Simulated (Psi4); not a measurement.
**SiH2O2F2 (SMILES O[Si](O)(F)F): B3LYP/6-31G(d) (spherical functions)**

What is the energy change on altering one bond length of SiH2O2F2 at B3LYP/6-31G* (spherical functions)? 

Program for the calculation: Psi4 1.11.

2 further runs of the same task are left out: 2 set aside as unsound or not needed.

### Step 1. The structure to begin with

SiH2O2F2 has 7 atoms, charge 0, and is taken as a singlet. SMILES: `O[Si](O)(F)F`. The coordinates come from a PBE0-D4/def2-TZVP relaxation. This is one conformer, not always the lowest.

Bond lengths: O1–Si2 1.609 Å, Si2–O3 1.609 Å, Si2–F4 1.583 Å, Si2–F5 1.583 Å, O1–H6 0.957 Å, O3–H7 0.957 Å. Angles: O1–Si2–O3 107.3°, O1–Si2–F4 112.2°, O1–Si2–F5 110.1°, O3–Si2–F4 110.1°, O3–Si2–F5 112.2°, F4–Si2–F5 104.9°, Si2–O1–H6 118.9°, Si2–O3–H7 118.9°.

### Step 2. Energy and gradient at B3LYP/6-31G(d) (spherical functions)

job.in reads:

```
memory 2200 MB

molecule {
  0 1
  O
  Si 1 r2
  O 2 r3 1 a3
  F 2 r4 3 a4 1 d4
  F 2 r5 4 a5 3 d5
  H 1 r6 2 a6 5 d6
  H 3 r7 2 a7 5 d7

  r2 = 1.609307
  r3 = 1.609283
  a3 = 107.33654
  r4 = 1.582858
  a4 = 110.12256
  d4 = -122.45164
  r5 = 1.582839
  a5 = 104.8519
  d5 = 120.94929
  r6 = 0.957413
  a6 = 118.90297
  d6 = 32.84496
  r7 = 0.9573
  a7 = 118.91056
  d7 = -83.57528
  units angstrom
  symmetry c1
  no_reorient
  no_com
}

set {
  basis 6-31G*
  puream true
  e_convergence 1e-09
  d_convergence 1e-08
  scf_type pk
  dft_radial_points 99
  dft_spherical_points 590
}

e, wfn = gradient('b3lyp', return_wfn=True)
oeprop(wfn, 'LOWDIN_CHARGES', 'MAYER_INDICES', 'QUADRUPOLE')
```

Command:

```
$ psi4 -i job.in -o job.out -n 1
```

job.out:

```text
[...]
  Running in c1 symmetry.
[...]
  Nuclear repulsion =  270.470007934014006
[...]
  Multiplicity = 1
[...]
  Nalpha       = 25
  Nbeta        = 25
[...]
    Number of basis functions: 78
[...]
   @RKS iter   1:  -640.69421607130039   -2.48201e-01   1.25348e-02 DIIS/ADIIS
[...]
   @RKS iter  11:  -641.03059790273051   -6.82121e-13   1.72169e-09 DIIS
[...]
    Orbital Energies [Eh]
    ---------------------
    Doubly Occupied:
       1A    -66.227404     2A    -24.692175     3A    -24.692147
       4A    -19.163620     5A    -19.163599     6A     -5.371695
       7A     -3.731609     8A     -3.731587     9A     -3.729915
      10A     -1.205187    11A     -1.183335    12A     -1.038763
      13A     -1.021950    14A     -0.609893    15A     -0.531835
      16A     -0.529303    17A     -0.495376    18A     -0.460166
      19A     -0.451246    20A     -0.431963    21A     -0.418442
      22A     -0.386701    23A     -0.372898    24A     -0.353428
      25A     -0.345548
[...]
  @RKS Final Energy:  -641.03059790273051
   => Energetics <=
    Nuclear Repulsion Energy =            270.4700079340140064
    One-Electron Energy =               -1427.6110276622862330
    Two-Electron Energy =                 564.6220821955421343
    DFT Exchange-Correlation Energy =     -48.5116603700005555
    Empirical Dispersion Energy =           0.0000000000000000
    VV10 Nonlocal Energy =                  0.0000000000000000
    Total Energy =                       -641.0305979027305057
[...]
  -Total Gradient:
     Atom            X                  Y                   Z
    ------   -----------------  -----------------  -----------------
       1       -0.002977371832     0.006982398112     0.010759541886
       2       -0.000023428086    -0.000248871934    -0.000163772584
       3        0.003035315360     0.012332940351     0.003557073605
       4       -0.011476775166    -0.006690536306    -0.005682651028
       5        0.011487198976    -0.007416020190    -0.004699389775
       6        0.003152341556    -0.006516189892     0.003621883054
       7       -0.003196652919     0.001541169087    -0.007403167367
[...]
 Multipole Moments:
 ------------------------------------------------------------------------------------
     Multipole            Electronic (a.u.)      Nuclear  (a.u.)        Total (a.u.)
 ------------------------------------------------------------------------------------
 L = 1.  Multiply by 2.5417464519 to convert [e a0] to [Debye]
 Dipole X            :         -0.0000159            0.0000218            0.0000059
 Dipole Y            :          2.5533124           -2.4029681            0.1503443
 Dipole Z            :          1.8778947           -1.7672417            0.1106530
 Magnitude           :                                                    0.1866748
 L = 2.  Multiply by 1.3450342976 to convert [e a0^2] to [Debye ang]
 Quadrupole XX       :       -128.0331251          101.9649782          -26.0681469
 Quadrupole XY       :          3.3621075           -4.7619230           -1.3998155
[...]
```

Run time: 12 s. Hardware: 1 thread of Intel Xeon 6975P-C (Granite Rapids), shared host; peak memory 1 GiB.

### Step 3. The distorted shape at the same level

job.json reads:

```json
{
 "schema_name": "qcschema_input",
 "schema_version": 1,
 "molecule": {
  "schema_name": "qcschema_molecule",
  "schema_version": 2,
  "symbols": ["O", "Si", "O", "F", "F", "H", "H"],
  "geometry": [-1.72179939, 0.51074006, 1.84622274, 0.37938709, -0.36212444, -0.17162682, 2.8970692, -1.05848851, 1.38550751, -0.51331954, -2.71407757, -1.7897993, 0.85011786, 1.81087163, -2.17246884, -3.456876, 1.93186702, 1.13799307, 4.08325029, -2.21481193, 0.65852987],
  "molecular_charge": 0,
  "molecular_multiplicity": 1,
  "fix_symmetry": "c1",
  "fix_com": true,
  "fix_orientation": true
 },
 "driver": "gradient",
 "model": {
  "method": "b3lyp",
  "basis": "6-31G*"
 },
 "keywords": {
  "reference": "rks",
  "puream": true,
  "e_convergence": 1e-09,
  "d_convergence": 1e-08,
  "scf_type": "pk",
  "dft_radial_points": 99,
  "dft_spherical_points": 590,
  "scf_properties": ["WIBERG_LOWDIN_INDICES", "MULLIKEN_CHARGES", "LOWDIN_CHARGES"]
 }
}
```

Command:

```
$ psi4 --qcschema job.json -n 1 --memory 2200MB
```

stdout:

```text
[...]
  Running in c1 symmetry.
[...]
  Nuclear repulsion =  268.897854803094219
[...]
  Multiplicity = 1
[...]
  Nalpha       = 25
  Nbeta        = 25
[...]
    Number of basis functions: 78
[...]
   @RKS iter   1:  -640.62525614567016   -3.14251e-01   1.26802e-02 DIIS/ADIIS
[...]
   @RKS iter  12:  -640.98949794159853   -1.13687e-12   1.86594e-09 DIIS
[...]
  @RKS Final Energy:  -640.98949794159853
   => Energetics <=
    Nuclear Repulsion Energy =            268.8978548030942193
    One-Electron Energy =               -1424.7807183116142369
    Two-Electron Energy =                 563.3243109726074636
    DFT Exchange-Correlation Energy =     -48.4309454056858257
    Empirical Dispersion Energy =           0.0000000000000000
    VV10 Nonlocal Energy =                  0.0000000000000000
    Total Energy =                       -640.9894979415985290
[...]
 Multipole Moments:
 ------------------------------------------------------------------------------------
     Multipole            Electronic (a.u.)      Nuclear  (a.u.)        Total (a.u.)
 ------------------------------------------------------------------------------------
 L = 1.  Multiply by 2.5417464519 to convert [e a0] to [Debye]
 Dipole X            :        -18.4922676           18.3711369           -0.1211307
 Dipole Y            :         17.9304508          -17.8635281            0.0669227
 Dipole Z            :         10.2144289          -10.4128238           -0.1983949
 Magnitude           :                                                    0.2418922
[...]
  Mulliken Charges: (a.u.)
   Center  Symbol    Alpha    Beta     Spin     Total
       1     O     4.31724  4.31724  0.00000 -0.63448
       2    SI     6.37556  6.37556  0.00000  1.24887
       3     O     4.34000  4.34000  0.00000 -0.68000
       4     F     4.69320  4.69320  0.00000 -0.38640
       5     F     4.69371  4.69371  0.00000 -0.38741
       6     H     0.30170  0.30170  0.00000  0.39659
       7     H     0.27859  0.27859  0.00000  0.44282
   Total alpha = 25.00000, Total beta = 25.00000, Total charge = -0.00000
  Lowdin Charges: (a.u.)
[...]
  -Total Gradient:
     Atom            X                  Y                   Z
    ------   -----------------  -----------------  -----------------
       1        0.095335973907    -0.070875561864     0.012805562293
       2        0.003749262825    -0.003690915153     0.005523274119
       3       -0.006980046491    -0.002409742961    -0.011967775537
       4        0.003522035126     0.012230961685     0.008290444755
       5       -0.003274513541    -0.010652888815     0.010659171407
       6       -0.087400818557     0.069568233340    -0.028760184649
       7       -0.004947155073     0.005810965992     0.003470022870
[...]
```

The result, in JSON:

```text
{
 "driver": "gradient",
 "model": {
  "method": "b3lyp",
  "basis": "6-31G*"
 },
 "success": true,
 "return_result": [0.09533597390684805, -0.07087556186380506, 0.012805562292532185, 0.0037492628249663875, -0.0036909151526440644, 0.005523274118594438, -0.006980046490679237, -0.0024097429606144416, -0.011967775537461534, 0.003522035125753338, 0.012230961684633779, 0.008290444754651613, -0.003274513540869252, -0.010652888814588563, 0.010659171406586676, -0.08740081855671696, 0.06956823333983583, -0.028760184648997246, -0.004947155073192572, 0.005810965991637607, 0.0034700228699404007],
 "properties": {
  "calcinfo_nbasis": 78,
  "calcinfo_nmo": 78,
  "calcinfo_nalpha": 25,
  "calcinfo_nbeta": 25,
  "calcinfo_natom": 7,
  "nuclear_repulsion_energy": 268.8978548030942,
  "return_energy": -640.9894979415985,
  "return_gradient": [0.09533597390684805, -0.07087556186380506, 0.012805562292532185, 0.0037492628249663875, -0.0036909151526440644, 0.005523274118594438, -0.006980046490679237, -0.0024097429606144416, -0.011967775537461534, 0.003522035125753338, 0.012230961684633779, 0.008290444754651613, -0.003274513540869252, -0.010652888814588563, 0.010659171406586676, -0.08740081855671696, 0.06956823333983583, -0.028760184648997246, -0.004947155073192572, 0.005810965991637607, 0.0034700228699404007],
  "scf_one_electron_energy": -1424.7807183116142,
  "scf_two_electron_energy": 563.3243109726075,
  "scf_xc_energy": -48.430945405685826,
  "scf_dipole_moment": [-0.1211306716259557, 0.06692265902280425, -0.1983948880781501],
  "scf_total_energy": -640.9894979415985,
  "scf_total_gradient": [0.09533597390684805, -0.07087556186380506, 0.012805562292532185, 0.0037492628249663875, -0.0036909151526440644, 0.005523274118594438, -0.006980046490679237, -0.0024097429606144416, -0.011967775537461534, 0.003522035125753338, 0.012230961684633779, 0.008290444754651613, -0.003274513540869252, -0.010652888814588563, 0.010659171406586676, -0.08740081855671696, 0.06956823333983583, -0.028760184648997246, -0.004947155073192572, 0.005810965991637607, 0.0034700228699404007],
  "scf_iterations": 12
 }
}
```

Wall time 13 s (1 thread of Intel Xeon 6975P-C (Granite Rapids), shared host); peak memory 1 GiB.

### Step 4. Results

Level: B3LYP/6-31G* (spherical functions).

| quantity | value |
| --- | --- |
| first shape: total energy | -641.03060 Eh |
| first shape: dipole moment | 0.47 D |
| first shape: HOMO energy | -9.40 eV |
| first shape: LUMO energy | 0.60 eV |
| first shape: HOMO–LUMO gap | 10.00 eV |
| first shape: largest force on an atom | 0.743 eV/Å |
| distorted shape: total energy | -640.98950 Eh |
| distorted shape: dipole moment | 0.61 D |
| distorted shape: HOMO energy | -9.18 eV |
| distorted shape: LUMO energy | -1.20 eV |
| distorted shape: HOMO–LUMO gap | 7.97 eV |
| distorted shape: largest force on an atom | 6.144 eV/Å |
| energy change with the O1–H6 bond stretched from 0.957 to 1.245 Å | 1.118 eV |

With the O1–H6 bond stretched from 0.957 to 1.245 Å the energy rises by 1.12 eV (108 kJ/mol). The first shape isn't relaxed at this level, so the change isn't measured from a minimum. The largest force (first shape) is 0.74 eV/Å: the shape isn't a stationary point for this species at this level.
